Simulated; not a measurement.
# [GeH3]− (SMILES [GeH3-]) at 6 levels

We compute a comparison of 6 runs (HF/STO-3G, UHF/STO-3G, CAM-B3LYP/STO-3G, UB3LYP/STO-3G, UPBE/STO-3G, UMP2/STO-3G) of [GeH3]−. 

The calculation is run with an electronic-structure code.

3 further runs of the same task are left out: 2 that didn't finish, 1 set aside as unsound or not needed.

## 1. The system as given

[GeH3]−: 4 atoms, total charge -1, spin state singlet. SMILES: `[GeH3-]`. The H4–Ge1 distance was set to 2.636 Å, away from the relaxed value. At this shape a bond of the SMILES string is far longer than usual.

Bond lengths: Ge1–H2 1.750 Å, Ge1–H3 1.752 Å. Angles: H2–Ge1–H3 89.2°. A long bond or contact: Ge1–H4 2.636 Å.

## 2. A single-point energy at HF/STO-3G (run 1)

molecule.yaml

```yaml
crystal:
  periodic: [false, false, false]
  atoms:
    - {symbol: Ge, position_ang: [0.934904, -1.018029, -0.488393]}
    - {symbol: H, position_ang: [1.401024, -0.588779, 1.142917]}
    - {symbol: H, position_ang: [-0.474876, -1.833659, 0.155927]}
    - {symbol: H, position_ang: [-0.463100, 1.211260, -0.649430]}
basis:
  gaussian: {orbitals: STO-3G}
accuracy: high
hamiltonian: {xc: hf}
total_charge: -1
```

The run is started by

```sh
$ dft run molecule.yaml --threads 1 --pin off --max-ram 2610MiB --events-out events.jsonl --progress --plain --runs-dir runs
```

Output:

```text
Warning: RAYON_NUM_THREADS=1 ignored (pool sized by the plan → 1); use --threads N
Functional definition: HF
  name "HF"
  exchange = exact_x
  correlation = 0
253 factors; integrals over basis functions are off by at most 1.2e-8 eV
mean field evaluation 1: about -55865.9063 eV, gradient 1.1e1 eV
mean field evaluation 2: about -55865.9225 eV, gradient 1.1e1 eV
mean field evaluation 4: about -55867.4904 eV, gradient 8.9e-1 eV
mean field evaluation 8: about -55867.4948 eV, gradient 1.8e-5 eV
mean field -55867.49480906 eV, -2053.0925658849 hartree, gradient 7.6e-8 eV, S^2 0.000000; 0 other end points of the search recorded, 0 dependent functions left out
reference -55867.49480906 eV, -2053.0925658849 hartree; 18, 18 occupied and 3, 3 virtual orbitals, 253 factors
Total energy: -55867.49480906 eV, -2053.0925658849 hartree
```

Run time: 0.1 s. Hardware: 1 thread of Intel Xeon Platinum 8559C (Emerald Rapids), shared host.

## 3. The energy at UHF/STO-3G (run 2)

run.yaml

```yaml
crystal:
  periodic: [false, false, false]
  atoms:
    - {symbol: Ge, position_ang: [0.934904, -1.018029, -0.488393]}
    - {symbol: H, position_ang: [1.401024, -0.588779, 1.142917]}
    - {symbol: H, position_ang: [-0.474876, -1.833659, 0.155927]}
    - {symbol: H, position_ang: [-0.463100, 1.211260, -0.649430]}
basis:
  gaussian: {orbitals: STO-3G}
accuracy: high
hamiltonian: {xc: hf}
total_charge: -1
magnetization: {spin_polarized: true, initial_magnetization: 0}
```

The run is started by

```sh
$ dft run run.yaml --threads 1 --pin off --max-ram 2610MiB --events-out events.jsonl --progress --plain --runs-dir runs
```

Output:

```text
Warning: RAYON_NUM_THREADS=1 ignored (pool sized by the plan → 1); use --threads N
[... 4 set-up lines as earlier in the session ...]
253 factors; integrals over basis functions are off by at most 1.2e-8 eV
mean field evaluation 1: about -55865.9063 eV, gradient 8.1e0 eV
mean field evaluation 2: about -55865.9225 eV, gradient 8.0e0 eV
mean field evaluation 4: about -55867.4904 eV, gradient 6.3e-1 eV
mean field evaluation 8: about -55867.4948 eV, gradient 1.6e-5 eV
mean field evaluation 16: about -55868.3322 eV, gradient 2.4e-3 eV
mean field evaluation 32: about -55868.3244 eV, gradient 2.7e-4 eV
mean field -55868.32444445 eV, -2053.1230544232 hartree, gradient 2.9e-8 eV, S^2 0.717766; 2 other end points of the search recorded, 0 dependent functions left out
reference -55868.32444445 eV, -2053.1230544232 hartree; 18, 18 occupied and 3, 3 virtual orbitals, 253 factors
Total energy: -55868.32444445 eV, -2053.1230544232 hartree
```

Wall time 0.16 s (1 thread of Intel Xeon Platinum 8559C (Emerald Rapids), shared host).

## 4. A single-point energy at CAM-B3LYP/STO-3G (run 3)

input.yaml

```yaml
crystal:
  periodic: [false, false, false]
  atoms:
    - symbol: Ge
      position_ang: [0.934904, -1.018029, -0.488393]
    - symbol: H
      position_ang: [1.401024, -0.588779, 1.142917]
    - symbol: H
      position_ang: [-0.474876, -1.833659, 0.155927]
    - symbol: H
      position_ang: [-0.463100, 1.211260, -0.649430]
basis:
  gaussian:
    orbitals: STO-3G
total_charge: -1
hamiltonian:
  xc: {name: CAM-B3LYP}
accuracy: high
```

The run is started by

```sh
$ dft run input.yaml --threads 1 --pin off --max-ram 2610MiB --events-out events.jsonl --progress --plain --runs-dir runs
```

Output:

```text
Warning: RAYON_NUM_THREADS=1 ignored (pool sized by the plan → 1); use --threads N
Functional definition: CAM-B3LYP
  name "CAM-B3LYP"
  parameter alpha = 0.19
  parameter beta = 0.46
  parameter omega = 0.33/bohr
  parameter ac = 0.81
  exchange = (1 - alpha - beta)*b88_x + beta*b88_x_sr(omega) + alpha*exact_x + beta*exact_x_lr(omega)
  correlation = (1 - ac)*vwn5_c + ac*lyp_c
253 factors; integrals over basis functions are off by at most 1.2e-8 eV
97 factors; integrals over basis functions are off by at most 9.6e-10 eV
mean field evaluation 1: about -55896.2135 eV, gradient 4.8e1 eV
mean field evaluation 2: about -55889.1981 eV, gradient 4.0e1 eV
mean field evaluation 4: about -55906.6800 eV, gradient 1.5e0 eV
mean field evaluation 8: about -55906.7056 eV, gradient 2.4e-1 eV
mean field evaluation 16: about -55906.7080 eV, gradient 6.8e-4 eV
mean field -55906.70801406 eV, -2054.5336245889 hartree, gradient 4.3e-8 eV, S^2 0.000000; 0 other end points of the search recorded, 0 dependent functions left out
reference -55906.70802720 eV, -2054.5336250719 hartree; 18, 18 occupied and 3, 3 virtual orbitals, 253 factors
Total energy: -55906.70802720 eV, -2054.5336250719 hartree
```

Run time: 0.7 s. Hardware: 1 thread of Intel Xeon Platinum 8559C (Emerald Rapids), shared host.

Runs 4 to 5 aren't shown in full; the table further down has their settings and results.

## 5. A single-point energy at UMP2/STO-3G (run 6)

Changes to molecule.yaml since step 2:

```diff
@@ -9,4 +9,5 @@
   gaussian: {orbitals: STO-3G}
+total_charge: -1
 accuracy: high
-hamiltonian: {xc: hf}
-total_charge: -1
+correlation: {method: mp2, frozen_orbitals: {Ge: 9, H: 0}}
+magnetization: {spin_polarized: true, initial_magnetization: 0}
```

The run is started by

```sh
$ dft run molecule.yaml --threads 1 --pin off --max-ram 2610MiB --events-out events.jsonl --progress --plain --runs-dir runs
```

Output:

```text
Warning: RAYON_NUM_THREADS=1 ignored (pool sized by the plan → 1); use --threads N
[... 4 set-up lines as earlier in the session ...]
253 factors; integrals over basis functions are off by at most 1.2e-8 eV
mean field evaluation 1: about -55865.9063 eV, gradient 8.1e0 eV
mean field evaluation 2: about -55865.9225 eV, gradient 8.0e0 eV
mean field evaluation 4: about -55867.4904 eV, gradient 6.3e-1 eV
mean field evaluation 8: about -55867.4948 eV, gradient 1.6e-5 eV
mean field evaluation 16: about -55868.3322 eV, gradient 2.4e-3 eV
mean field evaluation 32: about -55868.3244 eV, gradient 2.7e-4 eV
mean field -55868.32444445 eV, -2053.1230544232 hartree, gradient 2.9e-8 eV, S^2 0.717766; 3 other end points of the search recorded, 0 dependent functions left out
9 core orbitals not correlated: weight in the atoms' cores, before any rotation towards them, 1.000 or more for the frozen orbitals, at most 0.000 for the correlated occupied ones
reference -55868.32444445 eV, -2053.1230544232 hartree; 9, 9 occupied and 3, 3 virtual orbitals, 253 factors
second order -0.90819986 eV of doubles, -0.00000000 eV of singles
Total energy: -55869.23264431 eV, -2053.1564301525 hartree
```

It took 0.16 s on 1 thread of Intel Xeon Platinum 8559C (Emerald Rapids), shared host.

## 6. All runs side by side

```tsv
run	level	frozen core orbitals	energy (Eh)	wall time
1	HF/STO-3G	–	-2053.092566	0.1 s
2	UHF/STO-3G	–	-2053.123054	0.16 s
3	CAM-B3LYP/STO-3G	–	-2054.533625	0.7 s
4	UB3LYP/STO-3G	–	-2054.505194	1.8 s
5	UPBE/STO-3G	–	-2054.125126	5.7 s
6	UMP2/STO-3G	9	-2053.156430	0.16 s
```

## 7. Outcome

| quantity | value |
| --- | --- |
| run 6: total energy | -2053.15643 Eh |
| run 6: correlation energy (9 core orbitals frozen) | -33.4 mEh |
| run 6: ⟨S²⟩ of the reference determinant | 0.718 |

**Reading.** Totals of different functionals can't be ranked against each other. In runs 1, 2, 3, 4, 5, 6 the basis is minimal, so the values are rough. Spin contamination of the reference: run 2 ⟨S²⟩ = 0.72, run 6 ⟨S²⟩ = 0.72, run 4 ⟨S²⟩ = 0.13. Where it is this large, the reference is a mixture of spin states, and values that rest on it are in doubt. All runs together took 8.6 s, the longest 5.7 s.
